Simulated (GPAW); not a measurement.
# CH4AlNO (SMILES [H]/N=C\[O][AlH2]): a first try and a second

Wanted: the charge distribution of CH4AlNO, LDA (PW92)/plane waves (scalar-relativistic datasets, plane-wave cutoff 450 eV).

Program for the calculation: GPAW 26.7.0.

4 further runs of the same task are left out: 2 that didn't finish, 2 set aside as unsound or not needed.

## 1. The structure to begin with

CH4AlNO has 8 atoms, charge 0, and is taken as a singlet. As SMILES, `[H]/N=C\[O][AlH2]`. Geometry: a GFN2-xTB relaxation, a rough one for these elements and not checked as a minimum. This is one conformer, not always the lowest.

Bond lengths: N1–C2 1.243 Å, C2–O3 1.346 Å, O3–Al4 1.660 Å, N1–H5 1.019 Å, C2–H6 1.087 Å, Al4–H7 1.530 Å, Al4–H8 1.532 Å. Angles: N1–C2–O3 127.0°, C2–O3–Al4 175.1°, N1–C2–H6 118.7°, O3–C2–H6 114.2°, C2–N1–H5 115.1°, O3–Al4–H7 118.3°, O3–Al4–H8 119.4°, H7–Al4–H8 122.3°.

## 2. Try one

File molecule.xyz:

```xyz
8

N      0.253530     2.140470    -0.011890
C      0.568860     1.072300     0.541080
O      0.151560    -0.164140     0.212310
Al    -0.439200    -1.629540    -0.295640
H     -0.390760     2.047250    -0.795330
H      1.253980     1.102600     1.384950
H      0.014040    -2.890180     0.443200
H     -1.412010    -1.678760    -1.478680
```

File molecule_sp.py:

```python
import numpy as np
from ase.io import read
from ase.units import Debye
from gpaw import Gpaw, PW

# Structure
molecule = read("molecule.xyz")
molecule.center(vacuum=4.5)

# Ground state
calculator = GPAW(mode=PW(450), xc="LDA", maxiter=62, txt="-")
molecule.calc = calculator

energy = molecule.get_potential_energy()
print(f"Energy = {energy:.5f} eV")
forces = molecule.get_forces()
print("Forces (eV/Ang)")
for symbol, f in zip(molecule.symbols, forces):
    print(f'{symbol:2} {f[0]:9.4f} {f[1]:9.4f} {f[2]:9.4f}')
dipole = molecule.get_dipole_moment() / Debye
print(f"Dipole                  {np.linalg.norm(dipole):.3f} D")
homo, lumo = calculator.get_homo_lumo()
print(f"HOMO: {homo:.3f} eV")
print(f"LUMO = {lumo:.3f} eV")
print(f"Gap: {lumo - homo:.3f} eV")
```

Launch:

```sh
python molecule_sp.py > molecule_sp.log
```

Standard output:

```text
ImportError: cannot import name 'Gpaw' from 'gpaw' (gpaw/site/gpaw/__init__.py). Did you mean: 'GPAW'?
```

Wall time 1.6 s (1 thread of AMD EPYC, shared host); peak memory 0.088 GiB.

## 3. Reading the log

The input was rejected.

The log says `ImportError: cannot import name 'Gpaw' from 'gpaw'`. The fault: the input text is malformed or holds a word that the program doesn't know.

## 4. The mended input

File mol.xyz:

```xyz
8

N      0.253530     2.140470    -0.011890
C      0.568860     1.072300     0.541080
O      0.151560    -0.164140     0.212310
Al    -0.439200    -1.629540    -0.295640
H     -0.390760     2.047250    -0.795330
H      1.253980     1.102600     1.384950
H      0.014040    -2.890180     0.443200
H     -1.412010    -1.678760    -1.478680
```

File calc.py:

```python
import numpy as np
from ase.io import read
from ase.units import Debye
from gpaw import GPAW, PW

# Set up the molecule
molecule = read("mol.xyz")
molecule.center(vacuum=4.5)

# DFT calculator
calc = GPAW(mode=PW(450), xc="LDA", maxiter=100, txt="-")
molecule.calc = calc

energy = molecule.get_potential_energy()
print(f"Energy: {energy:.5f} eV")
forces = molecule.get_forces()
print("Forces (eV/Ang)")
for symbol, f in zip(molecule.symbols, forces):
    print(f'{symbol:2} {f[0]:9.4f} {f[1]:9.4f} {f[2]:9.4f}')
dipole = molecule.get_dipole_moment() / Debye
print(f"Dipole: {np.linalg.norm(dipole):.3f} D")
homo, lumo = calc.get_homo_lumo()
print(f"HOMO = {homo:.3f} eV")
print(f"LUMO                    {lumo:.3f} eV")
print(f"Gap = {lumo - homo:.3f} eV")
```

Launch:

```sh
python calc.py > calc.log
```

Standard output:

```text
[...]
  mode=PW(ecut=450.00000000000006),
[...]
Number of symmetries: 1
[...]
  Number of IBZ points: 1
[...]
Cutoff: 450.00000000000006 eV
Spin-components: 1 (collinear spins)
Bands:           18
[...]
  Valence electrons: 22.0
[...]
  Grid points: [60 70 60]
  Charge: 0.0  # |e|
[...]
    cutoffs:
[...]
occupation numbers:
  # Zero width
[...]
xc functional:
  name: None
[...]
|iter     |     time |      energy | eigst |  dens |
[...]
|iter:   1| 00:00:09 |  -46.443179 | +0.43 |       |
[...]
|iter:  11| 00:00:42 |  -41.839728c| -7.90c| -4.79c|
Converged in 11 steps
[...]
Energy contributions relative to reference atoms: (reference = -11144.522190)
Energy contributions:
  Kinetic:          42.625587
  Coulomb:         -41.715127
  Zero:             -0.119208
  External:          0.000000
  Xc:              -42.630979
  Entropy:           0.000000
  Spinorbit:         0.000000
  ----------------------------
  Free energy:     -41.839728
  Extrapolated:    -41.839728
dipole moment: (-0.088711, -0.410192, -0.047081)  # |e|*Ang
Fermi level: -4.259
Eigenvalues  # (at kpt = [0.000, 0.000, 0.000])
| band index |      eig [eV] | occ [0-2] |
|------------|---------------|-----------|
|          0 |       -25.966 |     2.000 |
|        ... |               |           |
|          3 |       -13.589 |     2.000 |
|          4 |       -11.425 |     2.000 |
|          5 |       -10.385 |     2.000 |
|          6 |        -9.418 |     2.000 |
|          7 |        -8.217 |     2.000 |
|          8 |        -7.113 |     2.000 |
|          9 |        -6.959 |     2.000 |
|         10 |        -6.306 |     2.000 |
|         11 |        -2.213 |     0.000 |
|         12 |        -0.648 |     0.000 |
[...]
Gap: 4.093 eV
Transition (v -> c):
[...]
Forces (eV/Ang)
N     0.2871    1.4511    0.0746
C    -0.3332   -1.3871   -0.1993
O     0.4794    1.1111    0.4070
Al   -0.0807   -0.1594   -0.0766
H    -0.4801   -0.2950   -0.5482
H     0.3226   -0.1624    0.4254
H     0.3027   -0.6201    0.4621
H    -0.5059    0.0816   -0.6302
Dipole: 2.028 D
HOMO = -6.306 eV
LUMO                    -2.213 eV
Gap = 4.093 eV
```

Run time: 47 s. Hardware: 1 thread of AMD EPYC, shared host; peak memory 0.53 GiB.

## 5. Outcome

At LDA (PW92)/plane waves (scalar-relativistic datasets, plane-wave cutoff 450 eV):

| quantity | value |
| --- | --- |
| energy as printed (from the program's reference atoms) | -41.8397 eV |
| dipole moment | 2.03 D |
| HOMO energy (from the vacuum level) | -6.59 eV |
| LUMO energy (from the vacuum level) | -2.50 eV |
| HOMO–LUMO gap | 4.09 eV |
| largest force on an atom | 1.481 eV/Å |

The largest force is 1.48 eV/Å: the shape isn't a stationary point for this species at this level.
